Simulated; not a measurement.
**PaGe (ThGe-type): a single-point run**

Aim: a sound single-point run of PaGe (ThGe-type). The structure is shown as the input types it.

Computed with an electronic-structure code (DFT PBE+U, scalar-relativistic, plane waves, PAW, unless a step's input says otherwise).

## 1. The structure to begin with

It takes space group Fm-3m (No. 225, cubic). The conventional cell has a = 5.975 Å, b = 5.975 Å, c = 5.975 Å, α = 90.00°, β = 90.00°, γ = 90.00°. Pa (site symmetry m-3m) is surrounded by 6 Ge at 2.99 Å. Ge (site symmetry m-3m) is surrounded by 6 Pa at 2.99 Å.

Structure file:

```xyz
2
Lattice="0.0000 2.9873 2.9873 2.9873 0.0000 2.9873 2.9873 2.9873 0.0000" Properties=species:S:1:pos:R:3 pbc="T T T"
Pa    2.9873    2.9873    2.9873
Ge    0.0000    0.0000    0.0000
```

## 2. Input and run

Input file input.yaml:

```yaml
crystal:
  lattice:
    - [0.0, 2.9872915401, 2.9872915401]
    - [2.9872915401, 0.0, 2.9872915401]
    - [2.9872915401, 2.9872915401, 0.0]
  atoms:
    - { symbol: Pa, position: [0.5, 0.5, 0.5], spin: 2.0 }
    - { symbol: Ge, position: [0.0, 0.0, 0.0] }
basis:
  ecutwfc: 420
  ecutrho_ratio: 4
kpoints:
  mp_grid: { grid: [8, 8, 8] }
hamiltonian:
  xc: pbe
  hubbard: { sites: [{ species: Pa, l: f, u_eff: 3.0 }] }
scf:
  occupations: { method: fixed }
  max_iter: 75
output:
  forces: true
  stress: true
magnetization:
  spin_polarized: true
```

The run is started by

```
$ dft run input.yaml --threads 2 --pin off --max-ram 3072MiB --backend cpu --events-out ev --progress --plain --runs-dir out
```

What happens when this is run?

The program refused the input before any cycle. The line that matters: «inconsistent input (scf.occupations.method, magnetization): a σ = 0 step fill (method: fixed, or a smearing width below the step floor) cannot realise an odd electron count (27) without a locked total moment ...»

Look at the input: scf.occupations.method is fixed. Fixed occupations fill the same number of bands at every k-point, which holds only for a system with a gap.

The cure: set scf.occupations.method to gaussian.

Time and hardware: the run behind this (2 atoms in its input) lasted 0.13 s of wall time on 2 threads of Arm Neoverse V1, with a peak memory of 0.086 GiB. The host was shared, and the program was a development build.
